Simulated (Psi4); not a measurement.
# HF/3-21G run of GeH4S (SMILES [SH][GeH3])

What is the vertical ionisation energy of GeH4S at HF/3-21G? Input form: a Python script.

The results are computed with Psi4 1.11.

2 further runs of the same task are left out: 2 set aside as unsound or not needed.

### 1 The molecule

GeH4S: 6 atoms, total charge 0, spin state singlet. SMILES: `[SH][GeH3]`. The coordinates come from a PBE0-D4/def2-TZVP relaxation.

Bond lengths: S1–Ge2 2.224 Å, S1–H3 1.343 Å, Ge2–H4 1.536 Å, Ge2–H5 1.536 Å, Ge2–H6 1.533 Å. Angles: S1–Ge2–H4 110.4°, S1–Ge2–H5 110.4°, S1–Ge2–H6 104.8°, Ge2–S1–H3 94.6°, H4–Ge2–H5 109.8°, H4–Ge2–H6 110.6°, H5–Ge2–H6 110.6°.

### 2 The energy at HF/3-21G

job.py reads:

```python
import psi4

psi4.set_memory('1600 MB')
psi4.set_num_threads(1)
psi4.core.set_output_file('output.dat', False)

mol = psi4.geometry("""
S      0.843400    -1.117400     1.012200
Ge    -0.180000     0.501500    -0.118600
H      0.574500    -2.069200     0.103800
H     -1.667600     0.166300    -0.305900
H      0.485600     0.702400    -1.488700
H     -0.013600     1.752500     0.751000
symmetry c1
no_reorient
no_com
""")

psi4.set_options({
    'basis': '3-21G',
    'puream': True,
    'e_convergence': 1e-09,
    'd_convergence': 1e-08,
    'scf_type': 'pk',
})

result, w = psi4.energy('scf', molecule=mol, return_wfn=True)
psi4.oeprop(w, 'DIPOLE', 'MULLIKEN_CHARGES', 'MAYER_INDICES')
print('E =', round(result, 9))
```

Launch:

```console
$ python job.py
```

output.dat:

```text
[...]
  Running in c1 symmetry.
[...]
  Nuclear repulsion =  176.863776321841016
[...]
  Multiplicity = 1
[...]
  Nalpha       = 26
  Nbeta        = 26
[...]
    Number of basis functions: 43
[...]
   @RHF iter   1: -2462.77681905145073   -3.77829e+00   1.82780e-02 DIIS/ADIIS
[...]
   @RHF iter  10: -2463.21311137543171    9.09495e-13   3.55185e-09 DIIS
[...]
    Orbital Energies [Eh]
    ---------------------
    Doubly Occupied:
       1A   -402.720869     2A    -91.307698     3A    -51.949331
       4A    -45.960888     5A    -45.960352     6A    -45.960316
       7A     -8.908964     8A     -7.177683     9A     -6.583696
      10A     -6.581771    11A     -6.578722    12A     -5.133294
      13A     -5.130734    14A     -5.130378    15A     -1.581593
      16A     -1.580091    17A     -1.580045    18A     -1.576786
      19A     -1.576648    20A     -0.984391    21A     -0.734610
      22A     -0.551169    23A     -0.502576    24A     -0.483734
      25A     -0.432884    26A     -0.379124
[...]
  @RHF Final Energy: -2463.21311137543171
   => Energetics <=
    Nuclear Repulsion Energy =            176.8637763218410157
    One-Electron Energy =               -3786.0570845823367563
    Two-Electron Energy =                1145.9801968850638332
    Total Energy =                      -2463.2131113754317084
[...]
 Multipole Moments:
 ------------------------------------------------------------------------------------
     Multipole            Electronic (a.u.)      Nuclear  (a.u.)        Total (a.u.)
 ------------------------------------------------------------------------------------
 L = 1.  Multiply by 2.5417464519 to convert [e a0] to [Debye]
 Dipole X            :        -13.9500865           13.4421888           -0.5078977
 Dipole Y            :          2.7128239           -2.4158259            0.2969980
 Dipole Z            :        -22.4427453           21.6566393           -0.7861060
 Magnitude           :                                                    0.9819015
[...]
  Mulliken Charges: (a.u.)
   Center  Symbol    Alpha    Beta     Spin     Total
       1     S     8.23079  8.23079  0.00000 -0.46159
       2    GE    15.56231 15.56231  0.00000  0.87538
       3     H     0.46343  0.46343  0.00000  0.07314
       4     H     0.58324  0.58324  0.00000 -0.16647
       5     H     0.58324  0.58324  0.00000 -0.16648
       6     H     0.57699  0.57699  0.00000 -0.15397
   Total alpha = 26.00000, Total beta = 26.00000, Total charge = -0.00000
  Mayer Bond Indices:
[...]
```

The script printed:

```text
E = -2463.213111375
```

Run time: 1.7 s. Hardware: 1 thread of Intel Xeon Platinum 8488C (Sapphire Rapids), shared host; peak memory 0.2 GiB.

### 3 The doublet cation: energy and forces at UHF/3-21G

run.py reads:

```python
import psi4

psi4.set_memory('1600 MB')
psi4.set_num_threads(1)
psi4.set_output_file('output.dat', False)

m = psi4.geometry("""
1 2
S      0.843400    -1.117400     1.012200
Ge    -0.180000     0.501500    -0.118600
H      0.574500    -2.069200     0.103800
H     -1.667600     0.166300    -0.305900
H      0.485600     0.702400    -1.488700
H     -0.013600     1.752500     0.751000
symmetry c1
""")

psi4.set_options({
    'basis': '3-21G',
    'reference': 'uhf',
    'puream': True,
    'e_convergence': 1e-09,
    'd_convergence': 1e-08,
    'scf_type': 'pk',
    'maxiter': 200,
})

e, wfn = psi4.gradient('hf', return_wfn=True)
psi4.oeprop(wfn, 'WIBERG_LOWDIN_INDICES', 'LOWDIN_CHARGES', 'MULLIKEN_CHARGES')
print('gradient / Eh bohr^-1')
print(e.np.round(6))
print(f'energy = {wfn.energy():.10f} Eh')
```

Launch:

```console
$ python run.py
```

output.dat, shortened:

```text
[...]
  Running in c1 symmetry.
[...]
  Nuclear repulsion =  176.863776321841016
[...]
  Multiplicity = 2
[...]
  Nalpha       = 26
  Nbeta        = 25
[...]
    Number of basis functions: 43
[...]
   @UHF iter   1: -2462.43601671237320   -3.43748e+00   1.86628e-02 DIIS/ADIIS
[...]
   @UHF iter  14: -2462.88109020759293   -8.64020e-12   8.42584e-09 DIIS
[...]
   @S^2 Observed:                7.570591935E-01
[...]
  @UHF Final Energy: -2462.88109020759293
   => Energetics <=
    Nuclear Repulsion Energy =            176.8637763218410157
    One-Electron Energy =               -3773.1240496459308815
    Two-Electron Energy =                1133.3791831164969608
    Total Energy =                      -2462.8810902075929334
  UHF NO Occupations:
  HONO-2 :   24  A 1.9989306
  HONO-1 :   25  A 1.9984978
[...]
 Multipole Moments:
 ------------------------------------------------------------------------------------
     Multipole            Electronic (a.u.)      Nuclear  (a.u.)        Total (a.u.)
 ------------------------------------------------------------------------------------
 L = 1.  Multiply by 2.5417464519 to convert [e a0] to [Debye]
 Dipole X            :         -1.5561930            1.7910691            0.2348761
 Dipole Y            :          2.9870346           -4.1162732           -1.1292386
 Dipole Z            :         -1.4892581            1.4107932           -0.0784649
 Magnitude           :                                                    1.1560724
[...]
  -Total Gradient:
     Atom            X                  Y                   Z
    ------   -----------------  -----------------  -----------------
       1       -0.019766841563     0.035475126845    -0.019931199250
       2        0.038952463109    -0.079563444087     0.034957780251
       3       -0.004527348022     0.015005766789    -0.001510119352
       4       -0.007173997908     0.009768982739    -0.005437108263
       5       -0.004601163880     0.010424726868    -0.006861932114
       6       -0.002883111723     0.008888840886    -0.001217421336
[...]
  Mulliken Charges: (a.u.)
   Center  Symbol    Alpha    Beta     Spin     Total
       1     S     8.46994  7.37084  1.09909  0.15922
       2    GE    15.52834 15.64977 -0.12143  0.82189
       3     H     0.36891  0.44888 -0.07997  0.18221
[...]
```

On the terminal:

```text
gradient / Eh bohr^-1
[[-0.019767  0.035475 -0.019931]
 [ 0.038952 -0.079563  0.034958]
 [-0.004527  0.015006 -0.00151 ]
 [-0.007174  0.009769 -0.005437]
 [-0.004601  0.010425 -0.006862]
 [-0.002883  0.008889 -0.001217]]
energy = -2462.8810902076 Eh
```

Run time: 2.1 s. Hardware: 1 thread of Intel Xeon Platinum 8488C (Sapphire Rapids), shared host; peak memory 0.2 GiB.

### 4 Results

Level: HF/3-21G.

| quantity | value |
| --- | --- |
| singlet GeH4S: total energy | -2463.21311 Eh |
| singlet GeH4S: dipole moment | 2.50 D |
| singlet GeH4S: HOMO energy | -10.32 eV |
| singlet GeH4S: LUMO energy | 3.02 eV |
| singlet GeH4S: HOMO–LUMO gap | 13.33 eV |
| doublet cation: total energy | -2462.88109 Eh |
| doublet cation: HOMO energy (highest over α and β) | -18.44 eV |
| doublet cation: LUMO energy (lowest over α and β) | -7.84 eV |
| doublet cation: ⟨S²⟩ | 0.757 |
| doublet cation: largest force on an atom | 4.897 eV/Å |
| vertical ionisation energy (to the doublet cation) | 9.035 eV |

**Reading.** The vertical ionisation energy comes to 9.03 eV (872 kJ/mol). −ε(HOMO) before ionisation, 10.32 eV, is 1.28 eV above this ionisation energy.
